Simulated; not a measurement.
# FeF3: one candidate structure, part 3 of 3

Where does FeF3 go from the start given, Cu3Au (L1_2) type (Pm-3m, No. 221)?

DFT PBE, scalar-relativistic, plane waves, PAW.

## Step 5: Variant: occupations.method tetrahedron, accuracy medium, ecutwfc left out, width left out

Contents of input.yaml:

```yaml
crystal:
  lattice:
    - [3.3503367157, 0.0, 0.0]
    - [0.0, 3.3503367157, 0.0]
    - [0.0, 0.0, 3.3503367157]
  atoms:
    - { symbol: Fe, position: [0.0, 0.0, 0.0], spin: 4.43 }
    - { symbol: F, position: [0.0, 0.5, 0.5], spin: 0.31 }
    - { symbol: F, position: [0.5, 0.0, 0.5], spin: 0.31 }
    - { symbol: F, position: [0.5, 0.5, 0.0], spin: 0.31 }
kpoints:
  mp_grid: { grid: [14, 14, 14] }
hamiltonian:
  xc: pbe
scf:
  occupations: { method: tetrahedron }
output:
  forces: true
  eigenvalues: true
  stress: true
magnetization:
  spin_polarized: true
relax:
  adjacent_minimum: "off"
  f_tol: 0.01
  max_steps: 80
  cell: { stress_tol: 0.05 }
accuracy: medium
```

Command:

```
dft run input.yaml --threads 1 --pin off --max-ram 2560MiB --backend cpu --events-out ev --progress --plain --runs-dir out
```

Output:

```text
Warning: relax: with tetrahedron occupations the Hellmann–Feynman forces and the energy need not agree along the walk (scf.occupations.method in the input reference, under Limitations); prefer a smearing scheme for the relaxation and re-run the relaxed geometry with tetrahedron occupations for the final energies/DOS
Warning: output.forces, output.stress, relax.cell or npt_langevin: where a Kohn–Sham band that disperses or a degenerate level is filled in part under the method tetrahedron, the forces or the stress that this run publishes need not agree with its energy (scf.occupations.method in the input reference, under Limitations); prefer a smearing scheme for the forces or the stress
Warning: RAYON_NUM_THREADS=1 ignored (pool sized by the plan → 1); use --threads N
Engine: dft, x86_64-unknown-linux-gnu
Pseudopotentials: kind: paw
Pseudopotential: Fe, paw, valence charge 16, recommended cutoff 420 eV (normal), Fe.paw
Pseudopotential: F, paw, valence charge 7, recommended cutoff 420 eV (normal), F.paw
Functional definition: PBE
  parameter kappa = 0.804
  parameter beta = 0.06672455060314922
  exchange = pbe_x(kappa = kappa, mu = beta*pi^2/3)
  correlation = pbe_c(beta = beta)
Crystal: 4 atoms, lattice volume = 37.607 Å³
Basis set: ecut = 420 eV, 739 PW (Γ), exchange–correlation on 48×48×48 points (8 copies of the dense FFT grid, shifted against one another)
Bands: 26, of which v1, the nominal top of the filled ones, is band 19 counted from 1 (18 counted from 0)
Symmetry: 48 space group operations
Space group: Pm-3m (ITA 221), of the structure as read, at distance tolerance 3.4e-5 Å
Magnetic group: BNS 221.92 (UNI 1594), of the structure as read, at distance tolerance 3.4e-5 Å
k-points: 120 of 2744
Non-local potential: Fe, projectors of the file, l = 0: 3, l = 1: 2, l = 2: 3, l = 3: 1
Non-local potential: F, projectors of the file, l = 0: 2, l = 1: 2, l = 2: 1
PAW form: soft (Blöchl's): semilocal exchange-correlation on the pseudo side does not see the compensation charge
PAW one-centre angular grid: Fe, 590 points (default); XC on 64 Gauss nodes
PAW one-centre angular grid: F, 110 points (default); XC on 64 Gauss nodes
Initial density: superposition of atomic densities (chi_scale 0.1, normalization cell, long waves kept (reshape's long-wave potential 0.04 eV rms))
Starting moments: Σ|m| = 5.36 μB on 4 of 4 sites
Initial wavefunctions: pseudopotential atomic-orbital guess
Functional: x = pbe(κ = 0.804, μ = 0.2195149727645171), c = pbe(β = 0.06672455060314922)
SCF iter   1: F=—  HF=-6930.319040 eV  |F-HF|=—  |Δ(HF+E_count)|=         —  Δρ=6.67e-1 (↑2.30e-1 ↓6.67e-1)  dr2=2.61e2  dr2_m=2.61e1  M=0.848 μB ∫|m|=0.953 μB  β_m=0.30  ethr=3.10e-3  ⟨swp⟩=5.4  Hψ=25130  notcnv=0
preconditioner: auto → Kerker (q_TF=auto, 2.721 Å⁻¹)  [metal: no gap  n_scr=18 (ndim 8)  ℏωp=32.6 eV  f_vac=0.000]
spin=Collinear: Kerker preconditioning applied to the charge; magnetization (m = ρ↑ − ρ↓) channel mixes plain (no charge-response kernel on spin).
SCF iter   2: F=—  HF=-6906.813469 eV  |F-HF|=—  |Δ(HF+E_count)|=    2.35e1  Δρ=2.53e-1 (↑1.04e-1 ↓2.53e-1)  dr2=2.40e1  dr2_m=3.86e0  M=5.000 μB ∫|m|=5.010 μB  β_m=0.30  ethr=3.10e-3  ⟨swp⟩=4.0  Hψ=17311  notcnv=0  defer=456
preconditioner: auto → Resta (q_TF=auto, 2.721 Å⁻¹)  ε∞=4.7  [insulator: Δε(μ)=0.962 eV  Ē_g=16.941 eV  n_scr=18 (ndim 8)  ℏωp=32.6 eV  f_vac=0.000  ε∞_Penn≈4.7]
spin=Collinear: Resta preconditioning applied to the charge; magnetization (m = ρ↑ − ρ↓) channel mixes plain (no charge-response kernel on spin).
SCF iter   3: F=—  HF=-6902.411563 eV  |F-HF|=—  |Δ(HF+E_count)|=    4.40e0  Δρ=1.63e-1 (↑5.66e-2 ↓1.63e-1)  dr2=8.25e0  dr2_m=2.22e0  M=5.000 μB ∫|m|=5.005 μB  β_m=0.30  ethr=3.10e-3  ⟨swp⟩=3.1  Hψ=15174  notcnv=0  defer=452
SCF iter   4: F=—  HF=-6901.721504 eV  |F-HF|=—  |Δ(HF+E_count)|=   6.90e-1  Δρ=1.38e-1 (↑3.96e-2 ↓1.38e-1)  dr2=1.22e1  dr2_m=1.04e0  M=4.700 μB ∫|m|=4.700 μB  β_m=0.30  ethr=3.10e-3  ⟨swp⟩=3.1  Hψ=15183  notcnv=0  defer=413
SCF iter   5: F=—  HF=-6901.716935 eV  |F-HF|=—  |Δ(HF+E_count)|=   4.57e-3  Δρ=1.03e-1 (↑3.77e-2 ↓1.03e-1)  dr2=2.05e0  dr2_m=1.59e0  M=5.000 μB ∫|m|=5.009 μB  β_m=0.30  ethr=3.10e-3  ⟨swp⟩=2.2  Hψ=8366  notcnv=0  defer=415
SCF iter   6: F=—  HF=-6902.157487 eV  |F-HF|=—  |Δ(HF+E_count)|=   4.41e-1  Δρ=9.73e-2 (↑1.81e-2 ↓9.73e-2)  dr2=3.33e0  dr2_m=9.85e-1  M=5.000 μB ∫|m|=5.011 μB  β_m=0.30  ethr=3.10e-3  ⟨swp⟩=1.5  Hψ=8677  notcnv=0  defer=411
SCF iter   7: F=—  HF=-6902.007329 eV  |F-HF|=—  |Δ(HF+E_count)|=   1.50e-1  Δρ=7.27e-2 (↑1.32e-2 ↓7.27e-2)  dr2=2.30e0  dr2_m=4.49e-1  M=5.000 μB ∫|m|=5.008 μB  β_m=0.30  ethr=3.10e-3  ⟨swp⟩=2.0  Hψ=6915  notcnv=0  defer=411
Mixer restart at iter 7: flushing history
spin-set hold released at iteration 7 (site moments contracting): the magnetisation degrees of freedom join the quasi-Newton model from the next iteration; the mixer history was flushed
SCF iter   8: F=—  HF=-6901.819950 eV  |F-HF|=—  |Δ(HF+E_count)|=   1.87e-1  Δρ=6.75e-2 (↑1.51e-2 ↓6.75e-2)  dr2=1.94e0  dr2_m=3.23e-1  M=5.000 μB ∫|m|=5.001 μB  β_m=0.23  ethr=3.10e-3  ⟨swp⟩=3.1  Hψ=11095  notcnv=0  defer=411
SCF iter   9: F=—  HF=-6901.777623 eV  |F-HF|=—  |Δ(HF+E_count)|=   4.23e-2  Δρ=4.27e-2 (↑9.10e-3 ↓4.27e-2)  dr2=7.09e-1  dr2_m=1.84e-1  M=5.000 μB ∫|m|=5.006 μB  β_m=0.09  ethr=3.10e-3  ⟨swp⟩=2.0  Hψ=9344  notcnv=0  defer=396
SCF iter  10: F=—  HF=-6901.726240 eV  |F-HF|=—  |Δ(HF+E_count)|=   5.14e-2  Δρ=1.36e-2 (↑8.34e-3 ↓1.36e-2)  dr2=3.45e-2  dr2_m=3.41e-2  M=5.000 μB ∫|m|=5.003 μB  β_m=0.28  ethr=1.91e-3  ⟨swp⟩=2.0  Hψ=7524  notcnv=0  defer=395
SCF iter  11: F=—  HF=-6901.825843 eV  |F-HF|=—  |Δ(HF+E_count)|=   9.96e-2  Δρ=9.29e-2 (↑3.22e-3 ↓9.29e-2)  dr2=3.48e0  dr2_m=7.06e-1  M=4.922 μB ∫|m|=4.927 μB  β_m=0.28  ethr=9.32e-5  ⟨swp⟩=3.1  Hψ=12137  notcnv=0  defer=399
SCF iter  12: F=—  HF=-6901.733117 eV  |F-HF|=—  |Δ(HF+E_count)|=   9.27e-2  Δρ=2.61e-2 (↑2.83e-3 ↓2.61e-2)  dr2=2.26e-1  dr2_m=6.66e-2  M=5.000 μB ∫|m|=5.004 μB  β_m=0.63  ethr=9.32e-5  ⟨swp⟩=3.0  Hψ=9829  notcnv=0  defer=386
SCF iter  13: F=—  HF=-6901.747557 eV  |F-HF|=—  |Δ(HF+E_count)|=   1.44e-2  Δρ=3.78e-2 (↑1.28e-3 ↓3.78e-2)  dr2=5.33e-1  dr2_m=1.27e-1  M=5.000 μB ∫|m|=5.005 μB  β_m=0.51  ethr=9.32e-5  ⟨swp⟩=1.4  Hψ=7683  notcnv=0  defer=379
SCF iter  14: F=—  HF=-6901.729078 eV  |F-HF|=—  |Δ(HF+E_count)|=   1.85e-2  Δρ=1.25e-2 (↑1.15e-3 ↓1.25e-2)  dr2=6.98e-2  dr2_m=1.23e-2  M=5.000 μB ∫|m|=5.009 μB  β_m=0.43  ethr=9.32e-5  ⟨swp⟩=2.2  Hψ=8434  notcnv=0  defer=379
SCF iter  15: F=—  HF=-6901.726035 eV  |F-HF|=—  |Δ(HF+E_count)|=   3.04e-3  Δρ=6.18e-3 (↑3.58e-4 ↓6.18e-3)  dr2=1.60e-2  dr2_m=3.13e-3  M=5.000 μB ∫|m|=5.008 μB  β_m=0.40  ethr=9.32e-5  ⟨swp⟩=1.1  Hψ=6840  notcnv=0  defer=379
SCF iter  16: F=—  HF=-6901.725046 eV  |F-HF|=—  |Δ(HF+E_count)|=   9.89e-4  Δρ=1.13e-3 (↑1.16e-4 ↓1.13e-3)  dr2=5.09e-4  dr2_m=1.11e-4  M=5.000 μB ∫|m|=5.009 μB  β_m=0.70  ethr=4.31e-5  ⟨swp⟩=1.5  Hψ=6454  notcnv=0  defer=377
SCF iter  17: F=—  HF=-6901.724989 eV  |F-HF|=—  |Δ(HF+E_count)|=   5.73e-5  Δρ=3.82e-4 (↑5.24e-5 ↓3.82e-4)  dr2=6.28e-5  dr2_m=1.23e-5  M=5.000 μB ∫|m|=5.009 μB  β_m=0.85  ethr=1.38e-6  ⟨swp⟩=2.0  Hψ=7114  notcnv=0  defer=387
SCF iter  18: F=—  HF=-6901.725029 eV  |F-HF|=—  |Δ(HF+E_count)|=   4.00e-5  Δρ=2.37e-4 (↑4.32e-5 ↓2.37e-4)  dr2=2.67e-5  dr2_m=4.24e-6  M=5.000 μB ∫|m|=5.009 μB  β_m=0.82  ethr=1.70e-7  ⟨swp⟩=2.0  Hψ=6964  notcnv=0  defer=394
SCF iter  19: F=—  HF=-6901.725018 eV  |F-HF|=—  |Δ(HF+E_count)|=   1.11e-5  Δρ=9.71e-5 (↑1.33e-5 ↓9.71e-5)  dr2=4.38e-6  dr2_m=6.74e-7  M=5.000 μB ∫|m|=5.009 μB  β_m=0.72  ethr=7.23e-8  ⟨swp⟩=1.0  Hψ=5846  notcnv=0  defer=394
SCF iter  20: F=—  HF=-6901.725008 eV  |F-HF|=—  |Δ(HF+E_count)|=   1.00e-5  Δρ=1.08e-5 (↑2.10e-6 ↓1.08e-5)  dr2=5.50e-8  dr2_m=9.23e-9  M=5.000 μB ∫|m|=5.009 μB  β_m=0.76  ethr=1.18e-8  ⟨swp⟩=1.8  Hψ=6821  notcnv=0  defer=394
SCF iter  21: F=—  HF=-6901.725010 eV  |F-HF|=—  |Δ(HF+E_count)|=   1.62e-6  Δρ=7.58e-6 (↑7.81e-7 ↓7.58e-6)  dr2=2.24e-8  dr2_m=4.58e-9  M=5.000 μB ∫|m|=5.009 μB  β_m=0.69  ethr=1.49e-10  ⟨swp⟩=2.1  Hψ=7830  notcnv=0  defer=395
SCF iter  22: F=—  HF=-6901.725009 eV  |F-HF|=—  |Δ(HF+E_count)|=   4.23e-7  Δρ=1.15e-6 (↑3.67e-7 ↓1.15e-6)  dr2=8.61e-10  dr2_m=7.34e-11  M=5.000 μB ∫|m|=5.009 μB  β_m=0.66  ethr=6.05e-11  ⟨swp⟩=2.0  Hψ=7175  notcnv=0  defer=394
SCF iter  23: F=—  HF=-6901.725009 eV  |F-HF|=—  |Δ(HF+E_count)|=   5.16e-8  Δρ=3.24e-7 (↑1.69e-7 ↓3.24e-7)  dr2=5.83e-11  dr2_m=6.53e-12  M=5.000 μB ∫|m|=5.009 μB  β_m=0.82  ethr=2.33e-12  ⟨swp⟩=2.0  Hψ=7334  notcnv=0  defer=394
iter 24 did not close the SCF: its close was put off until two iterations running show no level that it waits for move by more than its bar (scf_convergence_deferred on its scf_iter line)
SCF iter  24: F=-6901.725009 eV  HF=-6901.725009 eV  |F-HF|=2.73e-12  |Δ(HF+E_count)|=   8.84e-9  Δρ=1.57e-7 (↑6.47e-8 ↓1.57e-7)  dr2=8.77e-12  dr2_m=1.98e-12  M=5.000 μB ∫|m|=5.009 μB  β_m=0.88  ethr=1.00e-12  ⟨swp⟩=3.6  Hψ=16423  notcnv=0
iter 25 did not close the SCF: its close was put off until two iterations running show no level that it waits for move by more than its bar (scf_convergence_deferred on its scf_iter line)
SCF iter  25: F=-6901.725009 eV  HF=-6901.725009 eV  |F-HF|=1.82e-12  |Δ(HF+E_count)|=   3.77e-9  Δρ=4.62e-8 (↑1.57e-8 ↓4.62e-8)  dr2=1.61e-12  dr2_m=1.10e-13  M=5.000 μB ∫|m|=5.009 μB  β_m=0.92  ethr=1.00e-12  ⟨swp⟩=2.0  Hψ=18778  notcnv=0
SCF iter  26: F=-6901.725009 eV  HF=-6901.725009 eV  |F-HF|=9.09e-13  |Δ(HF+E_count)|=   2.35e-9  Δρ=8.32e-9 (↑3.31e-9 ↓8.32e-9)  dr2=5.90e-14  dr2_m=3.23e-15  M=5.000 μB ∫|m|=5.009 μB  ethr=1.00e-12  ⟨swp⟩=1.2  Hψ=13114  notcnv=0
SCF 1 converged in 26 iterations: F = -6901.725009 eV  dr2 = 5.90e-14
relax step   1: F+E_penalty+E_count = -6901.72500933 eV  Δ(F+E_penalty+E_count) = +0.000e0 eV  max|allowed force component| = 1.342e-28 eV/Å  Δτ_max = 0.0000 Å  P = -0.075 GPa  Ω = 37.607 Å³  (26 SCF iters, accepted)
Crystal: 4 atoms, lattice volume = 37.592 Å³
Initial density: handed on by an earlier stage of this run
Starting moments: Σ|m| = 5.36 μB on 4 of 4 sites; this step starts from the density that it was given
Initial wavefunctions: those handed on with the density
iter 1 solved again at ethr=6.34e-8 eV; its pass at ethr=3.10e-3 eV (dr2=2.34e-5 eV) is discarded
SCF iter   1: F=—  HF=-6901.725119 eV  |F-HF|=—  |Δ(HF+E_count)|=         —  Δρ=2.07e-4 (↑2.74e-5 ↓2.07e-4)  dr2=2.37e-5  dr2_m=3.10e-6  M=5.000 μB ∫|m|=5.009 μB  β_m=0.30  ethr=6.34e-8  ⟨swp⟩=3.1  Hψ=26184  notcnv=0
preconditioner: auto → Kerker (q_TF=auto, 2.721 Å⁻¹)  [metal: no gap  n_scr=18 (ndim 8)  ℏωp=32.6 eV  f_vac=0.004]
spin=Collinear: Kerker preconditioning applied to the charge; magnetization (m = ρ↑ − ρ↓) channel mixes plain (no charge-response kernel on spin).
SCF iter   2: F=—  HF=-6901.725100 eV  |F-HF|=—  |Δ(HF+E_count)|=   1.93e-5  Δρ=2.95e-4 (↑3.62e-5 ↓2.95e-4)  dr2=3.08e-5  dr2_m=6.70e-6  M=5.000 μB ∫|m|=5.009 μB  β_m=0.22  ethr=6.34e-8  ⟨swp⟩=2.3  Hψ=8956  notcnv=0
SCF iter   3: F=—  HF=-6901.725111 eV  |F-HF|=—  |Δ(HF+E_count)|=   1.11e-5  Δρ=2.41e-5 (↑1.91e-5 ↓2.41e-5)  dr2=2.81e-7  dr2_m=4.92e-8  M=5.000 μB ∫|m|=5.009 μB  β_m=0.61  ethr=6.34e-8  ⟨swp⟩=2.0  Hψ=7921  notcnv=0
SCF iter   4: F=—  HF=-6901.725103 eV  |F-HF|=—  |Δ(HF+E_count)|=   8.02e-6  Δρ=4.71e-5 (↑2.98e-6 ↓4.71e-5)  dr2=7.48e-7  dr2_m=1.96e-7  M=5.000 μB ∫|m|=5.009 μB  β_m=0.61  ethr=7.60e-10  ⟨swp⟩=2.1  Hψ=10794  notcnv=0
SCF iter   5: F=—  HF=-6901.725104 eV  |F-HF|=—  |Δ(HF+E_count)|=   1.05e-6  Δρ=1.42e-5 (↑1.76e-6 ↓1.42e-5)  dr2=8.38e-8  dr2_m=1.60e-8  M=5.000 μB ∫|m|=5.009 μB  β_m=0.64  ethr=7.60e-10  ⟨swp⟩=2.0  Hψ=7995  notcnv=0
SCF iter   6: F=—  HF=-6901.725105 eV  |F-HF|=—  |Δ(HF+E_count)|=   7.59e-7  Δρ=2.64e-6 (↑5.97e-7 ↓2.64e-6)  dr2=3.82e-9  dr2_m=5.42e-10  M=5.000 μB ∫|m|=5.009 μB  β_m=0.82  ethr=2.26e-10  ⟨swp⟩=2.0  Hψ=7869  notcnv=0
SCF iter   7: F=—  HF=-6901.725105 eV  |F-HF|=—  |Δ(HF+E_count)|=   5.22e-8  Δρ=2.41e-6 (↑3.45e-7 ↓2.41e-6)  dr2=2.63e-9  dr2_m=4.44e-10  M=5.000 μB ∫|m|=5.009 μB  β_m=0.91  ethr=1.03e-11  ⟨swp⟩=2.0  Hψ=8003  notcnv=0
SCF iter   8: F=—  HF=-6901.725104 eV  |F-HF|=—  |Δ(HF+E_count)|=   1.61e-7  Δρ=6.00e-7 (↑5.06e-8 ↓6.00e-7)  dr2=1.40e-10  dr2_m=3.13e-11  M=5.000 μB ∫|m|=5.009 μB  β_m=0.96  ethr=7.09e-12  ⟨swp⟩=2.0  Hψ=7725  notcnv=0
SCF iter   9: F=-6901.725104 eV  HF=-6901.725104 eV  |F-HF|=1.64e-11  |Δ(HF+E_count)|=   1.30e-8  Δρ=2.08e-7 (↑2.15e-8 ↓2.08e-7)  dr2=1.81e-11  dr2_m=3.60e-12  M=5.000 μB ∫|m|=5.009 μB  ethr=1.00e-12  ⟨swp⟩=3.0  Hψ=14669  notcnv=0
SCF 2 converged in 9 iterations: F = -6901.725104 eV  dr2 = 1.81e-11
relax step   2: F+E_penalty+E_count = -6901.72510446 eV  Δ(F+E_penalty+E_count) = -9.513e-5 eV  max|allowed force component| = 2.338e-30 eV/Å  Δτ_max = 0.0000 Å  P = -0.019 GPa  Ω = 37.592 Å³  energy of the carried Pulay correction = +9.221e-5 eV  (9 SCF iters, accepted)
Initial wavefunctions: pseudopotential atomic-orbital guess (no wavefunctions were taken with the density)
iter 1 solved again at ethr=5.68e-9 eV; its pass at ethr=3.10e-3 eV (dr2=2.10e-6 eV) is discarded
SCF iter   1: F=—  HF=-6901.725066 eV  |F-HF|=—  |Δ(HF+E_count)|=         —  Δρ=1.28e-6 (↑1.24e-6 ↓1.28e-6)  dr2=4.52e-10  dr2_m=5.02e-11  M=5.000 μB ∫|m|=5.009 μB  β_m=0.30  ethr=5.68e-9  ⟨swp⟩=4.1  Hψ=47396  notcnv=0
spin=Collinear: Kerker preconditioning applied to the charge; magnetization (m = ρ↑ − ρ↓) channel mixes plain (no charge-response kernel on spin).
SCF iter   2: F=—  HF=-6901.725066 eV  |F-HF|=—  |Δ(HF+E_count)|=   7.74e-8  Δρ=1.92e-6 (↑8.28e-7 ↓1.92e-6)  dr2=1.65e-9  dr2_m=2.83e-10  M=5.000 μB ∫|m|=5.009 μB  β_m=0.30  ethr=1.22e-12  ⟨swp⟩=3.4  Hψ=16058  notcnv=0  defer=1
SCF iter   3: F=—  HF=-6901.725066 eV  |F-HF|=—  |Δ(HF+E_count)|=   9.54e-8  Δρ=7.18e-7 (↑7.18e-7 ↓6.01e-7)  dr2=8.28e-11  dr2_m=4.83e-12  M=5.000 μB ∫|m|=5.009 μB  β_m=0.39  ethr=1.22e-12  ⟨swp⟩=2.1  Hψ=8352  notcnv=0
SCF iter   4: F=-6901.725066 eV  HF=-6901.725066 eV  |F-HF|=1.91e-11  |Δ(HF+E_count)|=   7.79e-9  Δρ=3.64e-7 (↑1.43e-7 ↓3.64e-7)  dr2=2.72e-11  dr2_m=1.35e-11  M=5.000 μB ∫|m|=5.009 μB  ethr=1.00e-12  ⟨swp⟩=3.9  Hψ=17456  notcnv=0
SCF 3 converged in 4 iterations: F = -6901.725066 eV  dr2 = 2.72e-11
relax step   3: F+E_penalty+E_count = -6901.72506596 eV  Δ(F+E_penalty+E_count) = +3.851e-5 eV  max|allowed force component| = 7.593e-30 eV/Å  Δτ_max = 0.0000 Å  P = -0.024 GPa  Ω = 37.592 Å³  stress off target by 2.41e-2 GPa  SCF on the basis re-selected at this cell (its energy is not comparable with the rows above)  (4 SCF iters)
basis re-selected at this cell: Δ(F+E_penalty+E_count) = +3.851e-5 eV, ΔP = -0.005 GPa vs the last step (what re-selecting the basis moved, of the pressure what is left beyond the Pulay correction that the steps carried, after the strain that the cell walked since its last selection, with what the two solves' SCF thresholds leave and, on support functions, any second-order correction that the steps lacked; it is no measure of the basis error at this ecutwfc). This SCF's stress stands 2.41e-2 GPa from its target on what of the cell is left free (relax.cell.stress_tol is 5.00e-2 GPa) and its largest allowed force component is 7.59e-30 eV/Å (relax.f_tol is 1.00e-2 eV/Å): within both
SCF converged after 4 iterations
Stability not checked: this state was not tested for a lower state beside it, because cold or Methfessel-Paxton smearing, or corrected tetrahedra, fill the levels in a way that the test cannot read (fill_not_monotonic; see scf.lower_state_search)
Magnetization: 5.0000 μB (21.0000 up, 16.0000 down)
Absolute magnetization: 5.0089 μB (∫|ρ↑−ρ↓|, with the PAW one-centre terms)
Spin contamination: 0.0041 ħ² per cell (⟨S²⟩ above its minimum at these occupations)
Per-site moments (μB) at R_I (Å): [(4.024404225349826, 0.9771065211228743), (0.2789543366595801, 0.9771065211228743), (0.27895433665958036, 0.9771065211228743), (0.2789543366595796, 0.9771065211228743)]
Free energy (F): -6901.725066 eV
Harris-Foulkes:  -6901.725066 eV  (|F-HF|=1.91e-11)
Internal energy: -6901.724998 eV  (E = F + TS)
E sigma→0 (E₀):  -6901.725066 eV
Entropy (-TS):   -0.000068 eV (-0.017 meV/atom)
Fermi energy:    7.808304 eV
--- Per-component energies (eV) ---
  E_band       = -415.246631
  E_kinetic    = 947.629278
  E_local      = -3760.137110  (includes V_loc(G=0)·N_el)
  E_nonlocal   = 450.284309
  E_hartree    = 1447.227350
  E_xc         = -350.387464
  E_vxc        = -449.466231  (∫ρ·V_xc dr)
  E_paw        = -1969.395786  (= ΣΔE_a)
  E_vpaw       = -498.017666  (= ΣTr[D̂ρ^β])
  E_aug_tail   = 0.006329  (compensation charges beyond the density's cutoff)
  E_ewald      = -3666.951904
  E_smearing   = -0.000068  (= −TS)
  E_closure    = 0.000000  (closes the sum)
  Σ components = -6901.725066   (vs F -6901.725066, Δ=0.00e0)
--- Forces (eV/Å), atoms counted from 1 ---
  atom   1  Fe     0.00000000     0.00000000    -0.00000000
  atom   2  F      0.00000000    -0.00000000     0.00000000
  atom   3  F     -0.00000000    -0.00000000     0.00000000
  atom   4  F      0.00000000    -0.00000000     0.00000000
  max |Σ_I F_I| component: 1.17e-29 eV/Å
--- Stress (GPa, compression-positive) ---
       -0.024124      -0.000000       0.000000
       -0.000000      -0.024124      -0.000000
        0.000000      -0.000000      -0.024124
  P = ⅓ Tr σ = -0.0241 GPa (-0.241 kbar)
--- Band table (eV; the first three rows and the last of 240) ---
  k-point 0 ↑: bands = ["-83.3707", "-49.3316", "-49.3316", "-49.3316", "-15.1874", "-12.9132", "-12.9132", "2.9546", "2.9546", "2.9546", "3.4086", "3.4086", "3.6488", "3.6488", "3.6488", "5.4037", "5.4037", "5.4037", "7.1403", "7.1403", "7.1403", "10.3257", "22.8865", "22.8865", "23.5931", "23.5931"]
  k-point 1 ↑: bands = ["-83.3707", "-49.3319", "-49.3316", "-49.3316", "-15.1627", "-12.9406", "-12.9099", "2.8954", "2.8954", "2.9450", "3.3384", "3.4245", "3.6496", "3.7055", "3.7055", "5.4316", "5.4316", "5.4618", "7.0311", "7.1206", "7.1206", "10.5015", "22.0263", "22.9729", "23.4886", "23.4886"]
  k-point 2 ↑: bands = ["-83.3706", "-49.3328", "-49.3315", "-49.3315", "-15.0897", "-13.0209", "-12.9006", "2.7598", "2.7598", "2.9203", "3.1599", "3.4697", "3.6518", "3.8405", "3.8405", "5.5012", "5.5012", "5.6067", "6.7627", "7.0682", "7.0682", "10.9675", "20.8803", "23.2150", "23.2150", "23.2223"]
  k-point 119 ↓: bands = ["-78.5518", "-44.6238", "-44.6238", "-44.6238", "-13.0880", "-13.0880", "-13.0880", "2.5407", "2.5407", "2.5407", "2.7425", "7.2151", "7.2151", "7.2151", "7.9315", "7.9315", "7.9895", "7.9895", "7.9895", "8.1419", "8.1419", "14.3151", "21.5644", "21.5644", "21.5644", "26.7967"]
--- Relaxed structure (2 steps of the walk, 2 accepted, 1 SCFs on fresh bases) ---
  F+E_penalty+E_count = -6901.72506596 eV   max|allowed force component| = 7.593e-30 eV/Å   (the final SCF, on the basis selected at the relaxed cell)
  cell:  # Å, volume = 37.5923 Å³
    - [3.3499085916488767, -6.0185310762101114e-36, 0.0]
    - [-2.0061770254033706e-36, 3.3499085916488767, 0.0]
    - [-2.0061770254033706e-36, 0.0, 3.3499085916488767]
  atoms:
    - { symbol: Fe, position: [6.28738558367087e-36, -8.981979405244102e-37, -5.9879862701627336e-37] }
    - { symbol: F, position: [-1.5269364988914974e-35, 0.5, 0.5] }
    - { symbol: F, position: [0.5, 1.4969965675406831e-36, 0.5] }
    - { symbol: F, position: [0.5, 0.5, -5.9879862701627336e-37] }
```

Wall time 45 s (1 thread of Intel Xeon Platinum 8375C at 2.90GHz (Ice Lake), shared host); peak memory 0.5 GiB.

| run | ending | energy change | pressure (GPa) | gap (eV) | abs. moment (μB) | force (eV/Å) | cycles | time |
| --- | --- | --- | --- | --- | --- | --- | --- | --- |
| step 4 | converged | 0 | 0.0 | 0.00 | 5.01 | 0.00 | - | 35 s |
| variant | converged | 0.0 meV/atom (σ→0) | 0.0 | 0.00 | 5.01 | 0.00 | 39 | 45 s |

Changing the smearing hardly moves the energy: 0.0 meV/atom.

## Step 6: Results

This closing draws on all 3 parts. Changes of volume or cell count from the first structure of part 1.

Formation energies count from the elements, computed with the same settings in runs not shown here.

| quantity | value |
| --- | --- |
| cell | a = 3.350 Å, b = 3.350 Å, c = 3.350 Å, α = 90.00°, β = 90.00°, γ = 90.00° |
| space group | Pm-3m (No. 221) |
| volume | 9.40 Å³/atom |
| gap on the mesh | none (metal) |
| formation energy from the elements | -1.115 eV/atom |
| largest moment | 4.02 μB |

In words: The space group stayed Pm-3m, and from the first guess the volume went from 12.15 to 9.40 Å³/atom. With -1.11 eV/atom it lies under the elements, which doesn't yet make it stable against other compounds of them. With one magnetic atom in the cell only ferromagnetic order fits, and no U was applied, so an antiferromagnetic state was not tested. Without a U such compounds often come out metallic though many are antiferromagnetic insulators.
